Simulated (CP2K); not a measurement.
**CH3BClFOSi (SMILES F[SiH](Cl)C1BO1) at GFN2-xTB**

Aim: the energy change on altering one bond length of CH3BClFOSi at GFN2-xTB, from 2 runs. 

Program for the calculation: CP2K 2026.2.

3 further runs of the same task are left out: 1 that didn't finish, 2 set aside as unsound or not needed.

## Step 1: The molecule

CH3BClFOSi: 9 atoms, total charge 0, spin state singlet. SMILES: `F[SiH](Cl)C1BO1`. The shape is that of a GFN2-xTB optimisation. This is one conformer, not always the lowest.

Bond lengths: F1–Si2 1.613 Å, Si2–Cl3 2.003 Å, Si2–C4 1.879 Å, C4–B5 1.521 Å, C4–O6 1.484 Å, B5–O6 1.309 Å, Si2–H7 1.448 Å, C4–H8 1.090 Å, B5–H9 1.149 Å. Some angles: F1–Si2–Cl3 106.0°, F1–Si2–C4 108.3°, Cl3–Si2–C4 110.2°, Si2–C4–B5 125.9°, Si2–C4–O6 112.9°, B5–C4–O6 51.6°, C4–B5–O6 62.7°, C4–O6–B5 65.6°, F1–Si2–H7 104.6°, Cl3–Si2–H7 112.9°.

## Step 2: The energy at GFN2-xTB

molecule.xyz

```xyz
9

F      0.960870    -1.909560    -1.261740
Si     0.995130    -0.768300    -0.122970
Cl     1.451560    -1.705970     1.586700
C     -0.716040    -0.001220    -0.005710
B     -1.023000     1.447280     0.342380
O     -0.897520     1.149210    -0.926160
H      2.029490     0.148400    -0.555850
H     -1.554010    -0.691680    -0.097250
H     -1.246480     2.331840     1.040610
```

job.inp

```
&GLOBAL
   PROJECT_NAME job
   RUN_TYPE ENERGY
   PRINT_LEVEL MEDIUM
&END

&FORCE_EVAL
   METHOD QS
   &DFT
      &QS
         METHOD XTB
         EPS_DEFAULT 1.0E-10
         &XTB
            GFN_TYPE TBLITE
            &TBLITE
               METHOD GFN2
            &END
            CHECK_ATOMIC_CHARGES F
         &END
      &END
      &POISSON
         PERIODIC NONE
         POISSON_SOLVER ANALYTIC
      &END
      &SCF
         SCF_GUESS ATOMIC
         EPS_SCF 1.0E-07
         MAX_SCF 150
         ADDED_MOS 2
         &DIAGONALIZATION
            ALGORITHM STANDARD
         &END
         &MIXING
            METHOD DIRECT_P_MIXING
            ALPHA 0.4
         &END
         &SMEAR ON
            METHOD FERMI_DIRAC
            ELECTRONIC_TEMPERATURE [K] 300
         &END
      &END
      &PRINT
         &MOMENTS
            PERIODIC F
            REFERENCE COM
            MAX_MOMENT 1
         &END
         &MO ON
            ENERGIES T
            OCCUPATION_NUMBERS T
            NDIGITS 6
            &EACH
               QS_SCF 0
            &END
            ADD_LAST NUMERIC
         &END
         &HIRSHFELD OFF
         &END
      &END
   &END
   ! structure
   &SUBSYS
      ! vacuum box
      &CELL
         ABC 15.6 16.2 14.8
         PERIODIC NONE
      &END
      &TOPOLOGY
         COORD_FILE_NAME molecule.xyz
         COORD_FILE_FORMAT XYZ
         &CENTER_COORDINATES
         &END
      &END
   &END
&END
```

Run with:

```console
$ OMP_NUM_THREADS=1 cp2k.psmp -i job.inp > job.out 2>&1
```

Output, shortened:

```text
CP2K| version string:                                       CP2K version 2026.2
[...]
 GLOBAL| Method name                                                        CP2K
[...]
 GLOBAL| Run type                                                         ENERGY
[...]
                             - Atoms:                                          9
[...]
                             - Spherical basis functions:                     37
[...]
 Number of electrons:                                                         34
[...]
  *** SCF run converged in    24 steps ***
[...]
  Fermi energy:                                                -0.26329732455064
[...]
 TB_DIPOLE| Moment [Debye]         -0.06436942       1.66057778       1.47150368
 TB_DIPOLE| Derivative [a.u.]       0.00000000       0.00000000       0.00000000
[...]
 ENERGY| Total FORCE_EVAL ( QS ) energy [hartree]            -20.081640101826931
[...]
```

It took 0.49 s on 1 thread of Arm Neoverse N1, shared host; peak memory 0.14 GiB.

## Step 3: The distorted shape

molecule.xyz

```xyz
9

F      1.039092    -2.219170    -1.506132
Si     1.073352    -1.077910    -0.367362
Cl     1.529782    -2.015580     1.342308
C     -0.637818    -0.310830    -0.250102
B     -0.944778     1.137670     0.097988
O     -0.819298     0.839600    -1.170552
H      2.107712    -0.161210    -0.800242
H     -1.475788    -1.001290    -0.341642
H     -1.246480     2.331840     1.040610
```

run.inp

```
&GLOBAL
    PROJECT run
    RUN_TYPE ENERGY
    PRINT_LEVEL MEDIUM
&END GLOBAL
&FORCE_EVAL
    METHOD QUICKSTEP
    &DFT
        CHARGE 0
        MULTIPLICITY 1
        ! Quickstep
        &QS
            METHOD XTB
            EPS_DEFAULT 1.0E-10
            &XTB
                GFN_TYPE TBLITE
                &TBLITE
                    METHOD GFN2
                &END TBLITE
                CHECK_ATOMIC_CHARGES F
            &END XTB
        &END QS
        ! no periodic images
        &POISSON
            PERIODIC NONE
            POISSON_SOLVER ANALYTIC
        &END POISSON
        ! SCF settings
        &SCF
            SCF_GUESS ATOMIC
            EPS_SCF 1.0E-07
            MAX_SCF 150
            ADDED_MOS 2
            &DIAGONALIZATION
                ALGORITHM STANDARD
            &END DIAGONALIZATION
            &MIXING
                METHOD DIRECT_P_MIXING
                ALPHA 0.4
            &END MIXING
            &SMEAR ON
                METHOD FERMI_DIRAC
                ELECTRONIC_TEMPERATURE [K] 300
            &END SMEAR
        &END SCF
        ! extra output
        &PRINT
            &MOMENTS
                PERIODIC F
                REFERENCE COM
                MAX_MOMENT 1
            &END MOMENTS
            &MO ON
                ENERGIES T
                OCCUPATION_NUMBERS T
                NDIGITS 6
                &EACH
                    QS_SCF 0
                &END EACH
                ADD_LAST NUMERIC
            &END MO
            &HIRSHFELD OFF
            &END HIRSHFELD
        &END PRINT
    &END DFT
    &SUBSYS
        ! vacuum box
        &CELL
            ABC [angstrom] 15.6 16.6 14.8
            PERIODIC NONE
        &END CELL
        &TOPOLOGY
            COORD_FILE_NAME molecule.xyz
            COORD_FILE_FORMAT XYZ
            &CENTER_COORDINATES
            &END CENTER_COORDINATES
        &END TOPOLOGY
    &END SUBSYS
&END FORCE_EVAL
```

Run with:

```console
$ OMP_NUM_THREADS=1 cp2k.psmp -i run.inp -o run.out
```

Output, shortened:

```text
CP2K| version string:                                       CP2K version 2026.2
[...]
 GLOBAL| Method name                                                        CP2K
[...]
 GLOBAL| Run type                                                         ENERGY
[...]
                             - Atoms:                                          9
[...]
                             - Spherical basis functions:                     37
[...]
 Number of electrons:                                                         34
[...]
  *** SCF run converged in    24 steps ***
[...]
  Fermi energy:                                                -0.26606290888906
[...]
 TB_DIPOLE| Moment [Debye]          0.09553711       1.23338770       1.21108152
 TB_DIPOLE| Derivative [a.u.]       0.00000000       0.00000000       0.00000000
[...]
 ENERGY| Total FORCE_EVAL ( QS ) energy [hartree]            -20.044909410184147
[...]
```

Run time: 0.53 s. Hardware: 1 thread of Arm Neoverse N1, shared host; peak memory 0.14 GiB.

## Step 4: What came out

Level: GFN2-xTB.

```
                                                         quantity         value
                                        first shape: total energy  -20.08164 Eh
           first shape: dipole moment (from atomic charges alone)        2.22 D
                                         first shape: HOMO energy     -11.40 eV
                                         first shape: LUMO energy      -6.29 eV
                                       first shape: HOMO–LUMO gap       5.11 eV
                                    distorted shape: total energy  -20.04491 Eh
       distorted shape: dipole moment (from atomic charges alone)        1.73 D
                                     distorted shape: HOMO energy     -11.49 eV
                                     distorted shape: LUMO energy      -6.36 eV
                                   distorted shape: HOMO–LUMO gap       5.12 eV
energy change with the B5–H9 bond stretched from 1.149 to 1.551 Å      0.999 eV
```

In words: With the B5–H9 bond stretched from 1.149 to 1.551 Å the energy rises by 1.00 eV (23.0 kcal/mol). The dipole (first shape) comes from point charges on the atoms alone, without atomic dipoles, so it is partial. The dipole (distorted shape) comes from point charges on the atoms alone, without atomic dipoles, so it is partial.
